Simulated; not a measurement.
# 3 OCS + 3 CO in a periodic box: molecular dynamics

The plan is to see how the packed molecules move, order and perhaps react. The start is relaxed first. Runs: 110 steps of 1.5 fs under a Langevin thermostat at 1500 K; 180 steps of 1 fs under a Langevin thermostat and barostat at 1500 K and 20 GPa. The molecules were packed at random to 1.037 g/cm³.

Method: DFT LDA, plane waves, PAW, scalar-relativistic, no spin polarisation.

## 1. The system as given

The cell holds 15 atoms (C6O6S3): a = 7.507 Å, b = 7.507 Å, c = 7.507 Å, α = 90.00°, β = 90.00°, γ = 90.00°.

As a file:

```xyz
15
Lattice="7.5067 0.0000 0.0000 0.0000 7.5067 0.0000 0.0000 0.0000 7.5067" Properties=species:S:1:pos:R:3 pbc="T T T"
O     5.0913    4.1655   -0.3800
C     4.8238    4.2714    0.7631
S     4.4684    4.4121    2.2810
O     0.4079    7.4426    3.9977
C     0.6839    7.1629    5.1090
S     1.0505    6.7916    6.5848
O     2.4503    2.4159    4.2191
C     2.2189    2.6403    5.3529
S     1.9115    2.9383    6.8585
O     7.0383    3.1862    4.9005
C     6.6835    4.0907    4.2847
O     5.0516    0.5916    5.6656
C     5.2311    1.5794    5.1040
O     3.1245    0.4984    2.0439
C     3.8001   -0.3955    1.7836
```

## 2. Preparing the start

File input.yaml:

```yaml
crystal:
  lattice:
    - [7.506661, 0.0, 0.0]
    - [0.0, 7.506661, 0.0]
    - [0.0, 0.0, 7.506661]
  atoms:
    - { symbol: O, position: [0.6782429, 0.5549052, -0.0506241] }
    - { symbol: C, position: [0.6425966, 0.5690155, 0.1016514] }
    - { symbol: S, position: [0.5952608, 0.587753, 0.3038625] }
    - { symbol: O, position: [0.0543398, 0.9914631, 0.5325528] }
    - { symbol: C, position: [0.0911093, 0.9542092, 0.6805992] }
    - { symbol: S, position: [0.1399365, 0.9047386, 0.8771944] }
    - { symbol: O, position: [0.3264231, 0.3218321, 0.5620497] }
    - { symbol: C, position: [0.2955898, 0.3517265, 0.7130902] }
    - { symbol: S, position: [0.2546454, 0.3914241, 0.9136612] }
    - { symbol: O, position: [0.9376018, 0.4244503, 0.6528206] }
    - { symbol: C, position: [0.8903384, 0.5449447, 0.5707807] }
    - { symbol: O, position: [0.6729506, 0.0788113, 0.7547395] }
    - { symbol: C, position: [0.696865, 0.2103975, 0.6799301] }
    - { symbol: O, position: [0.4162294, 0.0663942, 0.2722778] }
    - { symbol: C, position: [0.5062346, -0.0526841, 0.2375975] }
basis:
  ecutwfc: 420.0
kpoints:
  mp_grid: { grid: [1, 1, 1] }
hamiltonian:
  xc: lda
scf:
  occupations: { method: fermi_dirac, width: 0.02 }
  lower_state_search: "off"
relax:
  f_tol: 0.3
  max_steps: 15
  adjacent_minimum: "off"
```

On the command line:

```
dft run input.yaml --threads 1 --pin off --max-ram 3072MiB --backend cpu --events-out ev --progress --plain --runs-dir out
```

Log (excerpt; [...] marks lines left out):

```text
Warning: RAYON_NUM_THREADS=1 ignored (pool sized by the plan → 1); use --threads N
[...]
Pseudopotentials: kind: paw
Pseudopotential: O, paw, valence charge 6, recommended cutoff 420 eV (normal), O.paw
Pseudopotential: C, paw, valence charge 4, recommended cutoff 420 eV (normal), C.paw
Pseudopotential: S, paw, valence charge 6, recommended cutoff 420 eV (normal), S.paw
Functional definition: SPW92
[...]
Crystal: 15 atoms, lattice volume = 423.000 Å³
Basis set: ecut = 420 eV, 8289 PW (Γ)
Bands: 54, of which v1, the nominal top of the filled ones, is band 39 counted from 1 (38 counted from 0)
Symmetry: 1 space group operations
Space group: P1 (ITA 1), of the structure as read, at distance tolerance 7.5e-5 Å
k-points: 1
[...]
SCF iter   1: F=—  HF=-7384.847685 eV  |F-HF|=—  |Δ(HF+E_count)|=         —  Δρ=7.47e-3  dr2=1.89e-1  ethr=1.77e-3  ⟨swp⟩=8.0  Hψ=275  notcnv=0  defer=1
[...]
relax step   1: F+E_penalty+E_count = -7384.79311020 eV  Δ(F+E_penalty+E_count) = +0.000e0 eV  max|allowed force component| = 2.640e0 eV/Å  Δτ_max = 0.0000 Å  (7 SCF iters, dr2 threshold 1.00e-4 eV, accepted)
[...]
relax step   3: F+E_penalty+E_count = -7385.36102097 eV  Δ(F+E_penalty+E_count) = -1.332e-1 eV  max|allowed force component| = 1.331e0 eV/Å  Δτ_max = 0.2000 Å  (8 SCF iters, dr2 threshold 1.00e-4 eV, accepted)
[...]
relax step   4: F+E_penalty+E_count = -7385.39760632 eV  Δ(F+E_penalty+E_count) = -3.659e-2 eV  max|allowed force component| = 3.112e0 eV/Å  Δτ_max = 0.1900 Å  (7 SCF iters, dr2 threshold 1.00e-4 eV, accepted)
[...]
```

## 3. The log goes on: start relaxed

Output, continued:

```text
relax step   5: F+E_penalty+E_count = -7385.43399051 eV  Δ(F+E_penalty+E_count) = -3.638e-2 eV  max|allowed force component| = 1.554e0 eV/Å  Δτ_max = 0.0944 Å  (6 SCF iters, dr2 threshold 1.00e-4 eV, accepted)
preconditioner: auto → Resta (q_TF=auto, 2.058 Å⁻¹)  ε∞=3.1  [insulator: Δε(μ)=4.579 eV  Ē_g=10.146 eV  σ=0.020 eV  W_gap=1.00  n_scr=80 (ndim 8)  ℏωp=14.7 eV  f_vac=0.332  D(μ)=0.00/eV (n_scr^D=0)  ε∞_Penn≈3.1]
relax step   6: F+E_penalty+E_count = -7385.46417512 eV  Δ(F+E_penalty+E_count) = -3.018e-2 eV  max|allowed force component| = 1.159e0 eV/Å  Δτ_max = 0.0525 Å  (5 SCF iters, dr2 threshold 1.00e-4 eV, accepted)
preconditioner: auto → Resta (q_TF=auto, 2.058 Å⁻¹)  ε∞=3.1  [insulator: Δε(μ)=4.568 eV  Ē_g=10.195 eV  σ=0.020 eV  W_gap=1.00  n_scr=80 (ndim 8)  ℏωp=14.7 eV  f_vac=0.332  D(μ)=0.00/eV (n_scr^D=0)  ε∞_Penn≈3.1]
relax step   7: F+E_penalty+E_count = -7385.51141910 eV  Δ(F+E_penalty+E_count) = -4.724e-2 eV  max|allowed force component| = 4.609e-1 eV/Å  Δτ_max = 0.2000 Å  (6 SCF iters, dr2 threshold 1.00e-4 eV, accepted)
preconditioner: auto → Resta (q_TF=auto, 2.058 Å⁻¹)  ε∞=3.1  [insulator: Δε(μ)=4.614 eV  Ē_g=10.216 eV  σ=0.020 eV  W_gap=1.00  n_scr=80 (ndim 8)  ℏωp=14.7 eV  f_vac=0.332  D(μ)=0.00/eV (n_scr^D=0)  ε∞_Penn≈3.1]
relax step   8: F+E_penalty+E_count = -7385.53916568 eV  Δ(F+E_penalty+E_count) = -2.775e-2 eV  max|allowed force component| = 2.713e-1 eV/Å  Δτ_max = 0.2000 Å  (11 SCF iters, accepted)
preconditioner: auto → Resta (q_TF=auto, 2.058 Å⁻¹)  ε∞=3.1  [insulator: Δε(μ)=4.621 eV  Ē_g=10.175 eV  σ=0.020 eV  W_gap=1.00  n_scr=80 (ndim 8)  ℏωp=14.7 eV  f_vac=0.331  D(μ)=0.00/eV (n_scr^D=0)  ε∞_Penn≈3.1]
relax step   9: F+E_penalty+E_count = -7385.53062247 eV  Δ(F+E_penalty+E_count) = +8.543e-3 eV  max|allowed force component| = 1.820e0 eV/Å  Δτ_max = 0.1968 Å  (11 SCF iters, rejected (line search))
preconditioner: auto → Resta (q_TF=auto, 2.058 Å⁻¹)  ε∞=3.1  [insulator: Δε(μ)=4.677 eV  Ē_g=10.210 eV  σ=0.020 eV  W_gap=1.00  n_scr=80 (ndim 8)  ℏωp=14.7 eV  f_vac=0.331  D(μ)=0.00/eV (n_scr^D=0)  ε∞_Penn≈3.1]
relax step  10: F+E_penalty+E_count = -7385.55237841 eV  Δ(F+E_penalty+E_count) = -1.321e-2 eV  max|allowed force component| = 4.888e-1 eV/Å  Δτ_max = 0.0954 Å  (9 SCF iters, accepted)
preconditioner: auto → Resta (q_TF=auto, 2.058 Å⁻¹)  ε∞=3.1  [insulator: Δε(μ)=4.637 eV  Ē_g=10.198 eV  σ=0.020 eV  W_gap=1.00  n_scr=80 (ndim 8)  ℏωp=14.7 eV  f_vac=0.331  D(μ)=0.00/eV (n_scr^D=0)  ε∞_Penn≈3.1]
relax step  11: F+E_penalty+E_count = -7385.55953187 eV  Δ(F+E_penalty+E_count) = -7.153e-3 eV  max|allowed force component| = 1.082e0 eV/Å  Δτ_max = 0.0975 Å  (11 SCF iters, accepted)
preconditioner: auto → Resta (q_TF=auto, 2.058 Å⁻¹)  ε∞=3.1  [insulator: Δε(μ)=4.642 eV  Ē_g=10.221 eV  σ=0.020 eV  W_gap=1.00  n_scr=80 (ndim 8)  ℏωp=14.7 eV  f_vac=0.332  D(μ)=0.00/eV (n_scr^D=0)  ε∞_Penn≈3.1]
relax step  12: F+E_penalty+E_count = -7385.58427607 eV  Δ(F+E_penalty+E_count) = -2.474e-2 eV  max|allowed force component| = 3.652e-1 eV/Å  Δτ_max = 0.1500 Å  (6 SCF iters, dr2 threshold 1.00e-4 eV, accepted)
preconditioner: auto → Resta (q_TF=auto, 2.058 Å⁻¹)  ε∞=3.1  [insulator: Δε(μ)=4.643 eV  Ē_g=10.203 eV  σ=0.020 eV  W_gap=1.00  n_scr=80 (ndim 8)  ℏωp=14.7 eV  f_vac=0.333  D(μ)=0.00/eV (n_scr^D=0)  ε∞_Penn≈3.1]
relax step  13: F+E_penalty+E_count = -7385.59511925 eV  Δ(F+E_penalty+E_count) = -1.084e-2 eV  max|allowed force component| = 5.408e-1 eV/Å  Δτ_max = 0.1950 Å  (11 SCF iters, accepted)
preconditioner: auto → Resta (q_TF=auto, 2.058 Å⁻¹)  ε∞=3.1  [insulator: Δε(μ)=4.596 eV  Ē_g=10.118 eV  σ=0.020 eV  W_gap=1.00  n_scr=80 (ndim 8)  ℏωp=14.7 eV  f_vac=0.335  D(μ)=0.00/eV (n_scr^D=0)  ε∞_Penn≈3.1]
relax step  14: F+E_penalty+E_count = -7385.52112730 eV  Δ(F+E_penalty+E_count) = +7.399e-2 eV  max|allowed force component| = 2.819e0 eV/Å  Δτ_max = 0.1950 Å  (11 SCF iters, rejected (line search))
preconditioner: auto → Resta (q_TF=auto, 2.058 Å⁻¹)  ε∞=3.1  [insulator: Δε(μ)=4.684 eV  Ē_g=10.223 eV  σ=0.020 eV  W_gap=1.00  n_scr=80 (ndim 8)  ℏωp=14.7 eV  f_vac=0.336  D(μ)=0.00/eV (n_scr^D=0)  ε∞_Penn≈3.1]
[...]
relax step  15: F+E_penalty+E_count = -7385.61178483 eV  Δ(F+E_penalty+E_count) = -1.667e-2 eV  max|allowed force component| = 1.612e-1 eV/Å  Δτ_max = 0.0975 Å  (10 SCF iters, accepted)
SCF converged after 10 iterations
Free energy (F): -7385.611785 eV
Harris-Foulkes:  -7385.611785 eV  (|F-HF|=1.21e-8)
Internal energy: -7385.611785 eV  (E = F + TS)
E sigma→0 (E₀):  -7385.611785 eV
Fermi energy:    -0.634213 eV
--- Per-component energies (eV) ---
  E_band       = -803.413296
  E_kinetic    = 1851.685541
  E_local      = -6501.725957  (includes V_loc(G=0)·N_el)
  E_nonlocal   = 572.430399
  E_hartree    = 2345.184234
  E_xc         = -977.149244
  E_vxc        = -1135.156343  (∫ρ·V_xc dr)
  E_paw        = -3138.834187  (= ΣΔE_a)
  E_vpaw       = -281.032159  (= ΣTr[D̂ρ^β])
  E_aug_tail   = 0.015021  (compensation charges beyond the density's cutoff)
  E_ewald      = -1538.635708
  E_core_change = 1.418117  (= ΣΔE_core)
  E_smearing   = -0.000000  (= −TS)
  E_closure    = 0.000000  (closes the sum)
  Σ components = -7385.611785   (vs F -7385.611785, Δ=0.00e0)
--- Forces (eV/Å), atoms counted from 1 ---
  atom   1  O     -0.00766944    -0.00158320     0.01138489
  atom   2  C     -0.00981296     0.00741040     0.00277199
  atom   3  S      0.00820593    -0.00050476    -0.01367253
  atom   4  O      0.05648172    -0.05131152     0.10491177
  atom   5  C     -0.01837849     0.00650339    -0.04395386
  atom   6  S     -0.04837840     0.04055386    -0.08108176
  atom   7  O     -0.00521017     0.00437123     0.01209478
  atom   8  C      0.01517337    -0.01861614    -0.00617125
  atom   9  S     -0.00027427     0.00649883     0.00256944
  atom  10  O     -0.03179135     0.06190825    -0.03249636
  atom  11  C      0.03704982    -0.05823724     0.03752668
  atom  12  O     -0.05841717     0.16069314    -0.08720259
  atom  13  C      0.07553391    -0.16115226     0.10264124
  atom  14  O      0.09946261    -0.04829326    -0.14236108
  atom  15  C     -0.11199562     0.05185326     0.13289768
  max |Σ_I F_I| component: 1.41e-4 eV/Å
--- Relaxed structure (15 steps of the walk, 13 accepted, 0 SCFs on fresh bases) ---
  F+E_penalty+E_count = -7385.61178483 eV   max|allowed force component| = 1.612e-1 eV/Å
  atoms:
    - { symbol: O, position: [0.7226857361360324, 0.5794648084979489, -0.023052934500516115] }
    - { symbol: C, position: [0.6545668235254877, 0.5546667702643976, 0.11331341317841709] }
    - { symbol: S, position: [0.5631200462915859, 0.5187969189698641, 0.2962123345484903] }
    - { symbol: O, position: [-0.022417703971349037, 1.052920878884901, 0.4958866882895562] }
    - { symbol: C, position: [0.0623766502527913, 0.9858110617613393, 0.6061862529317528] }
    - { symbol: S, position: [0.17507835586593778, 0.8961825462666, 0.7556812767832126] }
    - { symbol: O, position: [0.33298218259528994, 0.3308509766367786, 0.5760858311683854] }
    - { symbol: C, position: [0.3239090295688147, 0.3378935076279497, 0.7301343755581033] }
    - { symbol: S, position: [0.31074064934864776, 0.34663887518021563, 0.9369338773269342] }
    - { symbol: O, position: [0.9625003111885715, 0.456408665963603, 0.6209969790583635] }
    - { symbol: C, position: [0.9169570078965931, 0.5914160370435134, 0.5730116458307521] }
    - { symbol: O, position: [0.7496778360281636, 0.0803258073905312, 0.84994788353289] }
    - { symbol: C, position: [0.6882791423039273, 0.1938144107939683, 0.772819381660422] }
    - { symbol: O, position: [0.3442491385153398, 0.005754399922458469, 0.31298163582997474] }
    - { symbol: C, position: [0.41365879445416637, -0.0315644652040692, 0.1850448588032621] }
```

Run time: 63 s. Hardware: 1 thread of AMD EPYC, shared host; peak memory 0.44 GiB.

Relaxation path:

| step | energy from step 1 (eV/cell) | largest force component (eV/Å) |
| --- | --- | --- |
| 1 | 0.0000 | 2.6402 |
| 2 | -0.4348 | 2.0740 |
| 3 | -0.5679 | 1.3310 |
| 4 | -0.6045 | 3.1117 |
| 5 | -0.6409 | 1.5537 |
| 6 | -0.6711 | 1.1585 |
| 7 | -0.7183 | 0.4608 |
| 8 | -0.7461 | 0.2713 |
| 9x | -0.7375 | 1.8205 |
| 10 | -0.7593 | 0.4888 |
| 11 | -0.7664 | 1.0822 |
| 12 | -0.7912 | 0.3652 |
| 13 | -0.8020 | 0.5408 |
| 14x | -0.7280 | 2.8188 |
| 15 | -0.8187 | 0.1612 |

Step 1 is the start. 2 steps were tried and not accepted (marked x).

The atom that moved most is S6, by 0.95 Å.

## 4. Run 1

110 steps of 1.5 fs under a Langevin thermostat at 1500 K, from the relaxed start.

File input.yaml:

```yaml
crystal:
  lattice:
    - [7.506661, 0.0, 0.0]
    - [0.0, 7.506661, 0.0]
    - [0.0, 0.0, 7.506661]
  atoms:
    - { symbol: O, position: [0.72268574, 0.57946481, -0.02305293] }
    - { symbol: C, position: [0.65456682, 0.55466677, 0.11331341] }
    - { symbol: S, position: [0.56312005, 0.51879692, 0.29621233] }
    - { symbol: O, position: [-0.0224177, 1.05292088, 0.49588669] }
    - { symbol: C, position: [0.06237665, 0.98581106, 0.60618625] }
    - { symbol: S, position: [0.17507836, 0.89618255, 0.75568128] }
    - { symbol: O, position: [0.33298218, 0.33085098, 0.57608583] }
    - { symbol: C, position: [0.32390903, 0.33789351, 0.73013438] }
    - { symbol: S, position: [0.31074065, 0.34663888, 0.93693388] }
    - { symbol: O, position: [0.96250031, 0.45640867, 0.62099698] }
    - { symbol: C, position: [0.91695701, 0.59141604, 0.57301165] }
    - { symbol: O, position: [0.74967784, 0.08032581, 0.84994788] }
    - { symbol: C, position: [0.68827914, 0.19381441, 0.77281938] }
    - { symbol: O, position: [0.34424914, 0.0057544, 0.31298164] }
    - { symbol: C, position: [0.41365879, -0.03156447, 0.18504486] }
basis:
  ecutwfc: 420.0
kpoints:
  mp_grid: { grid: [1, 1, 1] }
hamiltonian:
  xc: lda
scf:
  occupations: { method: fermi_dirac, width: 0.02 }
  lower_state_search: "off"
md:
  timestep: 1.5
  n_steps: 110
  ensemble: nvt_langevin
  temperature: 1500.0
  initial_velocities: maxwell_boltzmann
  seed: 478246
  friction: 0.02
```

On the command line:

```
dft run input.yaml --threads 1 --pin off --max-ram 3072MiB --backend cpu --events-out ev --progress --plain --runs-dir out
```

Log (excerpt; [...] marks lines left out):

```text
Warning: md: disabling space-group detection — thermal motion breaks the input geometry's symmetry, so no spatial operation reduces the k-mesh or symmetrises the density; time reversal is kept, so that k and −k are solved as one point where they differ and the mesh holds both, and exact [...]
Warning: RAYON_NUM_THREADS=1 ignored (pool sized by the plan → 1); use --threads N
[...]
[... 3 set-up lines as earlier in the session ...]
[...]
md step     2: t =     3.00 fs  T =  1295.4 K  F+E_penalty+E_count = -7385.00321904 eV  E_kin = 2.511635 eV  (11 SCF iters)
[...]
md step     4: t =     6.00 fs  T =  1243.7 K  F+E_penalty+E_count = -7384.95530619 eV  E_kin = 2.411459 eV  (10 SCF iters)
[...]
md step     6: t =     9.00 fs  T =  1351.9 K  F+E_penalty+E_count = -7385.04258132 eV  E_kin = 2.621294 eV  (9 SCF iters)
[...]
md step     8: t =    12.00 fs  T =  1107.1 K  F+E_penalty+E_count = -7384.85356126 eV  E_kin = 2.146529 eV  (9 SCF iters)
md step     9: t =    13.50 fs  T =  1155.5 K  F+E_penalty+E_count = -7384.86193611 eV  E_kin = 2.240475 eV  (9 SCF iters)
```

(Continued in part 2 of 3.)
